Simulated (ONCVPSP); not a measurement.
# Pseudopotential generation for W: ONCV, PBE

Aim: build the potential from the settings below, then test how well it stands in for the atom: other configurations, scattering, ghost states and the plane-wave cutoff that it needs.

Method: ONCVPSP 4.0.1.1 (patched build), PBE, scalar-relativistic.

**1. The atom and the settings**

The settings as typed:

```
element                 : tungsten (W, Z = 74)
type                    : optimised norm-conserving Vanderbilt (ONCV)
frozen core             : [Kr] 4d10
valence charge          : 28
reference configuration : 4f14 5s2 5p6 5d4 6s2
partial waves           : 5s+6s: rc 1.80 bohr, ncon 4, nbas 7, qcut 6.6 1/bohr, 3 projectors, debl 1.5 Ha; 5p: rc 1.90 bohr, ncon 4, nbas 8, qcut 6.4 1/bohr, 2 projectors, debl 3 Ha; 5d: rc 2.65 bohr, ncon 4, nbas 8, qcut 7.1 1/bohr, 2 projectors, debl 3.9 Ha; 4f: rc 0.85 bohr, ncon 4, nbas 9, qcut 19.2 1/bohr, 3 projectors, debl 0.5 Ha
local potential         : polynomial inside 0.80 bohr (lpopt 4, dvloc0 0 Ha)
core correction         : Teter function, fcfact 6, rcfact 1.45
```

An earlier all-electron run gives the scale for the radii.

All-electron outer shells of the reference configuration (PBE, scalar-relativistic, ld1.x):

```
shell  level (eV)  outermost node (bohr)  outermost maximum (bohr)
   4d     -238.43                   0.22                      0.45
   5s      -79.07                   0.53                      0.96
   5p      -43.20                   0.57                      1.09
   4f      -33.21                      –                      0.43
   6s       -5.71                   1.28                      2.67
   5d       -4.48                   0.63                      1.49
   6p       -1.36                   1.54                      3.75
```

**2. The generation run**

Contents of W.dat:

```
# ATOM AND REFERENCE CONFIGURATION
# atsym  z   nc   nv     iexc    psfile
  W 74.00    9    5        4      upf
#
#   n    l    f
    1    0    2.00
    2    0    2.00
    2    1    6.00
    3    0    2.00
    3    1    6.00
    3    2   10.00
    4    0    2.00
    4    1    6.00
    4    2   10.00
    4    3   14.00
    5    0    2.00
    5    1    6.00
    5    2    4.00
    6    0    2.00
#
# PSEUDOPOTENTIAL AND OPTIMIZATION
# lmax
    3
#
#   l,   rc,      ep,       ncon, nbas, qcut
    0    1.80    0.00    4    7    6.60
    1    1.90    0.00    4    8    6.40
    2    2.65    0.00    4    8    7.10
    3    0.85    0.00    4    9   19.20
#
# LOCAL POTENTIAL
# lloc, lpopt,  rc(5),   dvloc0
    4    4    0.80    0.00
#
# VANDERBILT-KLEINMAN-BYLANDER PROJECTORs
# l, nproj, debl
    0    3    1.50
    1    2    3.00
    2    2    3.90
    3    3    0.50
#
# MODEL CORE CHARGE
# icmod, fcfact, rcfact
    3    6.00    1.45
#
# LOG DERIVATIVE ANALYSIS
# epsh1, epsh2, depsh
   -4.00    5.00    0.02
#
# OUTPUT GRID
# rlmax, drl
    6.00    0.01
#
# TEST CONFIGURATIONS
# ncnf
    4
# nvcnf
#   n    l    f
    5
    4    3   14.00
    5    0    2.00
    5    1    6.00
    5    2    4.00
    6    0    1.00
#
    5
    4    3   14.00
    5    0    2.00
    5    1    6.00
    5    2    4.00
    6    0    0.00
#
    5
    4    3   14.00
    5    0    2.00
    5    1    6.00
    5    2    3.00
    6    0    0.00
#
    6
    4    3   14.00
    5    0    2.00
    5    1    6.00
    5    2    4.00
    6    0    1.00
    6    1    1.00
#
```

Run with:

```console
$ oncvpsp.x < W.dat > W.out
```

Output in W.out (without the consistency checks and plot data):

```text
ONCVPSP  (Optimized Norm-Conservinng Vanderbilt PSeudopotential)
scalar-relativistic version 4.0.1.1, modified

#   n    l    f        energy (Ha)
    1    0    2.00    -2.5540165E+03
    2    0    2.00    -4.4081250E+02
    2    1    6.00    -3.8546869E+02
    3    0    2.00    -1.0152223E+02
    3    1    6.00    -8.5135760E+01
    3    2   10.00    -6.6302367E+01
    4    0    2.00    -2.0944040E+01
    4    1    6.00    -1.5570103E+01
    4    2   10.00    -8.7621447E+00
    4    3   14.00    -1.2203271E+00
    5    0    2.00    -2.9058909E+00
    5    1    6.00    -1.5876493E+00
    5    2    4.00    -1.6464925E-01
    6    0    2.00    -2.0995059E-01

Reference configufation results
  iterations    36
  all-electron total energy (Ha)   -1.61425134D+04

Begin loop to  construct optimized pseudo wave functions
and semi-local pseudopoentials for all angular momenta

   Wellstate for l =  0  n =  7
     eigenvalue =   1.2900
     asymptotic potential =   1.7900
     half-point radius =  3.5458

Calculating optimized projector #   1

 for l=   0

    Fraction of norm inside rc  0.966160
    Optimizing pswf for qcut=   6.61 a_B^-1,  ecut=  21.83 Ha
    Residual kinetic energy error=  9.05D-06 Ha

    Energy error per electron        Cutoff
         Ha          eV             Ha
         0.01000     0.27211       11.70
         0.00100     0.02721       16.00
         0.00010     0.00272       18.91
         0.00001     0.00027       22.82

Calculating optimized projector #   2

 for l=   0

    Fraction of norm inside rc  0.076973
    Optimizing pswf for qcut=   6.61 a_B^-1,  ecut=  21.83 Ha
    Residual kinetic energy error=  1.84D-05 Ha

    Energy error per electron        Cutoff
         Ha          eV             Ha
         0.01000     0.27211        8.93
         0.00100     0.02721       15.51
         0.00010     0.00272       19.22
         0.00001     0.00027       25.40

Calculating optimized projector #   3

 for l=   0

    Fraction of norm inside rc  0.132496
    Optimizing pswf for qcut=   6.61 a_B^-1,  ecut=  21.83 Ha
    Residual kinetic energy error=  8.89D-05 Ha

    Energy error per electron        Cutoff
         Ha          eV             Ha
         0.01000     0.27211       12.88
         0.00100     0.02721       18.02
         0.00010     0.00272       21.97
         0.00001     0.00027       33.71

   Wellstate for l =  1  n =  7
     eigenvalue =   1.4124
     asymptotic potential =   1.9124
     half-point radius =  3.9273

Calculating optimized projector #   1

 for l=   1

    Fraction of norm inside rc  0.920970
    Optimizing pswf for qcut=   6.39 a_B^-1,  ecut=  20.43 Ha
    Residual kinetic energy error=  2.46D-06 Ha

    Energy error per electron        Cutoff
         Ha          eV             Ha
         0.01000     0.27211        8.93
         0.00100     0.02721       11.28
         0.00010     0.00272       13.16
         0.00001     0.00027       14.93

Calculating optimized projector #   2

 for l=   1

    Fraction of norm inside rc  0.114838
    Optimizing pswf for qcut=   6.39 a_B^-1,  ecut=  20.43 Ha
    Residual kinetic energy error=  3.60D-05 Ha

    Energy error per electron        Cutoff
         Ha          eV             Ha
         0.01000     0.27211        8.24
         0.00100     0.02721       10.78
         0.00010     0.00272       17.48
         0.00001     0.00027       43.04

   Wellstate for l =  2  n =  9
     eigenvalue =   3.7354
     asymptotic potential =   4.2354
     half-point radius =  5.0240

Calculating optimized projector #   1

 for l=   2

    Fraction of norm inside rc  0.781492
    Optimizing pswf for qcut=   7.10 a_B^-1,  ecut=  25.23 Ha
    Residual kinetic energy error=  1.49D-09 Ha

    Energy error per electron        Cutoff
         Ha          eV             Ha
         0.01000     0.27211       10.21
         0.00100     0.02721       13.44
         0.00010     0.00272       16.22
         0.00001     0.00027       18.60

Calculating optimized projector #   2

 for l=   2

    Fraction of norm inside rc  0.133943
    Optimizing pswf for qcut=   7.10 a_B^-1,  ecut=  25.23 Ha
    Residual kinetic energy error=  3.37D-08 Ha

    Energy error per electron        Cutoff
         Ha          eV             Ha
         0.01000     0.27211       12.53
         0.00100     0.02721       15.54
         0.00010     0.00272       18.22
         0.00001     0.00027       20.54

WARNING wellstate: negative energy specified for n= 5 l=  3
WARNING scattering state with energy  0.25000000
WARNING will be used for the first projector

   Wellstate for l =  3  n =  5
     eigenvalue =   0.2500
     asymptotic potential =   0.7500
     half-point radius = 11.3374

   Wellstate for l =  3  n =  6
     eigenvalue =   0.7500
     asymptotic potential =   1.2500
     half-point radius =  7.5746

Calculating optimized projector #   1

 for l=   3

    Fraction of norm inside rc  0.822935
    Optimizing pswf for qcut=  19.21 a_B^-1,  ecut= 184.56 Ha
    Residual kinetic energy error=  1.02D-04 Ha

    Energy error per electron        Cutoff
         Ha          eV             Ha
         0.01000     0.27211      150.88
         0.00100     0.02721      168.35
         0.00010     0.00272      186.86
         0.00001     0.00027      481.99

Calculating optimized projector #   2

 for l=   3

    Fraction of norm inside rc  0.000463
[... 76 lines left out ...]
   -1.298474D-02
   -1.530137D-03   -1.471942D-03   -2.557780D-03   -1.298290D-02
   -2.403787D-02

rms 2nd derivative error    5.039447E-03

rmatch, rhocmatch    0.6305   62.3966

Teter function model core charge with specified parameters

d2excps - pseudofunction derivatives with core correction

   -2.778145D-02   -1.296894D-02   -8.655865D-03   -2.437622D-03
   -9.439456D-04
   -1.296888D-02   -2.141484D-02   -2.066834D-02   -9.902033D-03
   -1.138032D-03
   -8.655796D-03   -2.066827D-02   -2.244487D-02   -1.398109D-02
   -2.337465D-03
   -2.437592D-03   -9.901966D-03   -1.398102D-02   -1.819634D-02
   -1.295059D-02
   -9.439293D-04   -1.137906D-03   -2.337121D-03   -1.294874D-02
   -2.401033D-02

rms 2nd derivative error    2.100781E-03

Pseudoatom total energy -370.821709

Diagnostic tests using Vanderbilt-Kleinman-Bylander pseudopotentials
  1 or more projectors used as specified by nproj input data

   l    rcore       rmatch      e in        delta e   norm test  slope test

   0   1.8068413   1.8617009  -2.9058909   0.0000023   1.0002263   1.0002117
   0   1.8068413   1.8617009  -0.2099506   0.0000027   1.0000353   1.0000314
   0   1.8068413   1.8617009   1.2900494   0.0000201   1.0002719   1.0002719

   1   1.9067855   1.9646796  -1.5876493  -0.0000006   1.0001343   1.0001364
   1   1.9067855   1.9646796   1.4123507   0.0000352   1.0002552   1.0002552

   2   2.6655618   2.7464940  -0.1646492   0.0000001   1.0000370   1.0000432
   2   2.6655618   2.7464940   3.7353507   0.0000152   1.0001605   1.0001605

   3   0.8503044   0.8761215  -1.2203271  -0.0000147   1.0005703   1.0005526
   3   0.8503044   0.8761215   0.2500000  -0.0000438   1.0008322   1.0008322
   3   0.8503044   0.8761215   0.7500000  -0.0000365   1.0008785   1.0008785

 Testing for bound ghosts
   n   l    E NL Schr. Eq   E Basis Diag.   E Cutoff

   1   0       -2.905889       -2.905873     81.16
   2   0       -0.209948       -0.175637     81.16

   2   1       -1.587650       -1.587630     83.70

   3   2       -0.164649       -0.164285     48.54

   4   3       -1.220342       -1.217782    845.24

 Testing for highly-localized positive-energy ghosts
       l    <radius>/rc     E Basis Diag.   E Cutoff

       0        0.161661        3.302985     81.16  WARNING - GHOST(+)

       2        0.486608       19.429977     48.54  WARNING - GHOST(+)

Test configuration 0

   n   l     f        eae           eps        diff
   1   0  2.0000-2554.01648257
   2   0  2.0000 -440.81249975
   2   1  6.0000 -385.46869021
   3   0  2.0000 -101.52222840
   3   1  6.0000  -85.13576036
   3   2 10.0000  -66.30236720
   4   0  2.0000  -20.94403960
   4   1  6.0000  -15.57010256
   4   2 10.0000   -8.76214472
   4   3 14.0000   -1.22032709   -1.22034183   -1.47D-05
   5   0  2.0000   -2.90589091   -2.90588866    2.25D-06
   5   1  6.0000   -1.58764932   -1.58764991   -5.88D-07
   5   2  4.0000   -0.16464925   -0.16464912    1.28D-07
   6   0  2.0000   -0.20995059   -0.20994791    2.67D-06

    Total energies and differences
      AE_ref= -1.61425134D+04  AE_tst= -1.61425134D+04  dif=  0.00D+00
      PS_ref= -3.70821709D+02  PS_tst= -3.70821709D+02  dif=  2.36D-11
      PSP excitation error= -2.36D-11

Test configuration 1

   n   l     f        eae           eps        diff
   1   0  2.0000-2554.29339267
   2   0  2.0000 -441.08744223
   2   1  6.0000 -385.74369191
   3   0  2.0000 -101.79738334
   3   1  6.0000  -85.41091876
   3   2 10.0000  -66.57739252
   4   0  2.0000  -21.21929772
   4   1  6.0000  -15.84531711
   4   2 10.0000   -9.03722917
   4   3 14.0000   -1.49534176   -1.49801648   -2.67D-03
   5   0  2.0000   -3.18114191   -3.18206623   -9.24D-04
   5   1  6.0000   -1.86379527   -1.86403308   -2.38D-04
   5   2  4.0000   -0.43098130   -0.43094129    4.00D-05
   6   0  1.0000   -0.44766545   -0.44775822   -9.28D-05

    Total energies and differences
      AE_ref= -1.61425134D+04  AE_tst= -1.61421869D+04  dif=  3.26D-01
      PS_ref= -3.70821709D+02  PS_tst= -3.70495090D+02  dif=  3.27D-01
      PSP excitation error= -1.57D-04

Test configuration 2

   n   l     f        eae           eps        diff
   1   0  2.0000-2554.61257383
   2   0  2.0000 -441.40399517
   2   1  6.0000 -386.06033646
   3   0  2.0000 -102.11383988
   3   1  6.0000  -85.72738216
   3   2 10.0000  -66.89373317
   4   0  2.0000  -21.53583630
   4   1  6.0000  -16.16181158
   4   2 10.0000   -9.35356450
   4   3 14.0000   -1.81143461   -1.81751691   -6.08D-03
   5   0  2.0000   -3.49679521   -3.49893973   -2.14D-03
   5   1  6.0000   -2.17922323   -2.17982538   -6.02D-04
   5   2  4.0000   -0.73062511   -0.73056512    6.00D-05

    Total energies and differences
      AE_ref= -1.61425134D+04  AE_tst= -1.61416107D+04  dif=  9.03D-01
      PS_ref= -3.70821709D+02  PS_tst= -3.69918486D+02  dif=  9.03D-01
      PSP excitation error= -5.36D-04

Test configuration 3

   n   l     f        eae           eps        diff
   1   0  2.0000-2555.09139038
   2   0  2.0000 -441.88462466
   2   1  6.0000 -386.54100199
   3   0  2.0000 -102.59157382
   3   1  6.0000  -86.20512918
   3   2 10.0000  -67.37199265
   4   0  2.0000  -22.01305344
   4   1  6.0000  -16.63916079
   4   2 10.0000   -9.83111873
   4   3 14.0000   -2.28795387   -2.28988244   -1.93D-03
   5   0  2.0000   -3.96754052   -3.96817282   -6.32D-04
   5   1  6.0000   -2.63955155   -2.63970422   -1.53D-04
   5   2  3.0000   -1.14320517   -1.14286493    3.40D-04

    Total energies and differences
      AE_ref= -1.61425134D+04  AE_tst= -1.61406779D+04  dif=  1.84D+00
      PS_ref= -3.70821709D+02  PS_tst= -3.68985738D+02  dif=  1.84D+00
      PSP excitation error= -5.06D-04

Test configuration 4

   n   l     f        eae           eps        diff
   1   0  2.0000-2554.07601569
   2   0  2.0000 -440.87106178
   2   1  6.0000 -385.52723831
   3   0  2.0000 -101.58104604
   3   1  6.0000  -85.19457360
   3   2 10.0000  -66.36110867
   4   0  2.0000  -21.00298274
   4   1  6.0000  -15.62901517
   4   2 10.0000   -8.82097713
   4   3 14.0000   -1.27912843   -1.28102728   -1.90D-03
   5   0  2.0000   -2.96494721   -2.96543337   -4.86D-04
   5   1  6.0000   -1.64686148   -1.64688227   -2.08D-05
   5   2  4.0000   -0.21676306   -0.21668238    8.07D-05
   6   0  1.0000   -0.24833294   -0.24836962   -3.67D-05
   6   1  1.0000   -0.07776850   -0.07779421   -2.57D-05

    Total energies and differences
      AE_ref= -1.61425134D+04  AE_tst= -1.61423482D+04  dif=  1.65D-01
      PS_ref= -3.70821709D+02  PS_tst= -3.70656480D+02  dif=  1.65D-01
      PSP excitation error= -3.32D-05
```

It took 6.8 s on 1 thread of Intel Xeon 6975P-C, shared host.

The projector energies used in the f channel were -1.220, 0.250, 0.750 Ha; the program set a typed value aside.

All-electron and pseudo partial waves u(r) = r·R(r), from the program's wave files:

| r (bohr) | 5d AE | 5d PS | 5s AE | 5s PS |
| --- | --- | --- | --- | --- |
| 0.132 | 0.2039 | 0.0030 | 0.3908 | 0.1811 |
| 0.265 | -0.1632 | 0.0228 | -0.2965 | 0.3662 |
| 0.398 | -0.3246 | 0.0713 | -0.5772 | 0.5514 |
| 0.530 | -0.1857 | 0.1511 | -0.0056 | 0.7252 |
| 0.663 | 0.0576 | 0.2577 | 0.6279 | 0.8736 |
| 0.795 | 0.2888 | 0.3772 | 1.0101 | 0.9763 |
| 0.928 | 0.4724 | 0.4961 | 1.1480 | 1.0213 |
| 1.060 | 0.6004 | 0.5985 | 1.1198 | 1.0038 |
| 1.193 | 0.6816 | 0.6764 | 1.0027 | 0.9308 |
| 1.325 | 0.7250 | 0.7246 | 0.8521 | 0.8193 |
| 1.458 | 0.7409 | 0.7457 | 0.6978 | 0.6875 |
| 1.590 | 0.7373 | 0.7442 | 0.5580 | 0.5563 |
| 1.723 | 0.7205 | 0.7267 | 0.4374 | 0.4373 |
| 1.855 | 0.6952 | 0.6995 | 0.3389 | 0.3389 |
| 1.988 | 0.6645 | 0.6668 | 0.2594 | 0.2594 |
| 2.120 | 0.6312 | 0.6322 | 0.1974 | 0.1974 |
| 2.252 | 0.5967 | 0.5970 | 0.1493 | 0.1493 |
| 2.385 | 0.5617 | 0.5617 | 0.1121 | 0.1121 |
| 2.518 | 0.5272 | 0.5272 | 0.0839 | 0.0838 |
| 2.650 | 0.4939 | 0.4939 | 0.0626 | 0.0626 |
| 2.782 | 0.4619 | 0.4619 | 0.0467 | 0.0467 |
| 2.915 | 0.4310 | 0.4310 | 0.0346 | 0.0346 |
| 3.048 | 0.4016 | 0.4016 | 0.0256 | 0.0256 |
| 3.180 | 0.3740 | 0.3740 | 0.0190 | 0.0190 |
| 3.312 | 0.3479 | 0.3479 | 0.0140 | 0.0140 |
| 3.445 | 0.3231 | 0.3231 | 0.0103 | 0.0103 |

Densities times 4π (e/bohr³); a dash where the program caps the true core:

```csv
r (bohr),pseudo valence,true core,model core
0.132,7.298,–,350.4
0.398,164.7,310.4,203.3
0.663,51.22,46.63,64.3
0.928,17.61,3.636,9.161
1.193,8.292,0.2684,0.2968
1.458,3.914,0.0206,0.005822
1.723,1.838,0.001644,0.001033
1.988,0.9398,0.0001368,0.0003558
2.252,0.5431,1.188e-05,6.049e-06
2.518,0.3426,1.052e-06,3.34e-05
2.782,0.2281,1e-07,0
3.048,0.1548,0,0
3.312,0.1062,0,0
```

**3. Transferability, from the output's test configurations**

Energies count from the reference configuration 4f14 5s2 5p6 5d4 6s2; the error is all-electron less pseudo.

| valence configuration | charge | ΔE all-electron (eV) | error AE − PS (meV) |
| --- | --- | --- | --- |
| 4f14 5s2 5p6 5d4 6s1 | +1 | 8.883 | -4.3 |
| 4f14 5s2 5p6 5d4 6s0 | +2 | 24.563 | -15 |
| 4f14 5s2 5p6 5d3 6s0 | +3 | 49.946 | -14 |
| 4f14 5s2 5p6 5d4 6s1 6p1 | 0 | 4.495 | -0.9 |

**4. Scattering by logarithmic derivatives**

Taken from the files of the generation run. The phase is arctan(r·R′/R) of the radial function R, unwrapped, with energies in Ha. A pole is an energy at which the radial function vanishes at the test radius. The pseudo phase is shifted by a multiple of π to meet the all-electron one at the reference energy. Levels narrower than the energy grid can be missing from the poles. The last column is the largest difference on the grid between −0.5 and +0.5 Ha.

```tsv
channel	radius (bohr)	reference (Ha)	poles AE	poles PS	window around the reference with phases within 0.05 rad (Ha)	largest difference near zero (rad)
s	1.83	-0.21	-2.63	-2.63, 3.30	below 3.3	0.000
p	1.93	-1.59	-1.18	-1.18, 4.98	the whole range	0.000
d	2.70	-0.16	0.11, 3.12	0.11, 3.12	the whole range	0.001
f	0.86	-1.22	0.81	0.81	the whole range	0.000
```

Phases (rad) along the scan:

```
E (Ha)    d AE    d PS    f AE    f PS
 -3.98   1.418   1.418   0.517   0.517
 -3.50   1.406   1.406   0.269   0.269
 -3.02   1.390   1.390  -0.070  -0.070
 -2.54   1.370   1.370  -0.456  -0.456
 -2.06   1.341   1.341  -0.796  -0.796
 -1.58   1.294   1.294  -1.047  -1.047
 -1.10   1.203   1.203  -1.223  -1.223
 -0.62   0.881   0.881  -1.347  -1.347
 -0.14  -1.234  -1.234  -1.440  -1.440
  0.34  -1.727  -1.726  -1.513  -1.513
  0.82  -2.118  -2.115  -1.572  -1.572
  1.30  -3.685  -3.675  -1.623  -1.623
  1.78  -4.410  -4.408  -1.668  -1.668
  2.26  -4.582  -4.581  -1.710  -1.710
  2.74  -4.665  -4.665  -1.750  -1.750
  3.22  -4.724  -4.723  -1.789  -1.789
  3.70  -4.780  -4.780  -1.829  -1.829
  4.18  -4.858  -4.857  -1.871  -1.871
  4.66  -5.031  -5.027  -1.916  -1.916
```

**5. Plane-wave cutoff and ghosts**

Read off the output, the cutoffs (Ha) at which the residual kinetic energy of the hardest occupied pseudo-wave falls to 1 and 0.1 mHa per electron: 168 Ha and 187 Ha.

The program's own ghost test: no bound ghost flagged; GHOST(+) flagged for s at 89.9 eV, d at 528.7 eV.

Cutoff (Ha) at which the first wave of each channel reaches a given error (Ha per electron):

```csv
error,s,p,d,f
1.0e-02,11.7,8.9,10.2,150.9
3.2e-03,14.0,10.3,11.9,160.1
1.0e-03,16.0,11.3,13.4,168.3
3.2e-04,17.6,12.4,14.9,175.7
1.0e-04,18.9,13.2,16.2,186.9
3.2e-05,20.2,14.0,17.5,351.0
1.0e-05,22.8,14.9,18.6,482.0
```

**6. Outcome**

| quantity | value |
| --- | --- |
| cutoffs for 1 and 0.1 mHa per electron, occupied waves | 168 Ha and 187 Ha |
| bound ghosts | none found |
| GHOST(+) flags | s at 90 eV, d at 529 eV |
| largest test error (AE − PS) | -15 meV, for 4f14 5s2 5p6 5d4 6s0 |
| largest phase difference near zero energy, channels read | 0.001 rad |
| rms error of d²Exc/dn², without and with the model core | 5.04 and 2.10 mHa |
| projector energies reset by the program | f: -1.220, 0.250, 0.750 Ha |

By total energies transferability is good: the largest error is 15 meV on 24.6 eV, for 4f14 5s2 5p6 5d4 6s0. It counts as very hard, with 168 Ha needed at the looser tolerance. At the looser tolerance the 4f wave is the slowest; 5s needs 16 Ha. The program's ghost test flags no bound state. Near zero energy the phases of the channels with partial waves agree within 0.001 rad. The program also flags highly localised states, GHOST(+) (s, d). These are tests on the free atom; a crystal test is still owed.
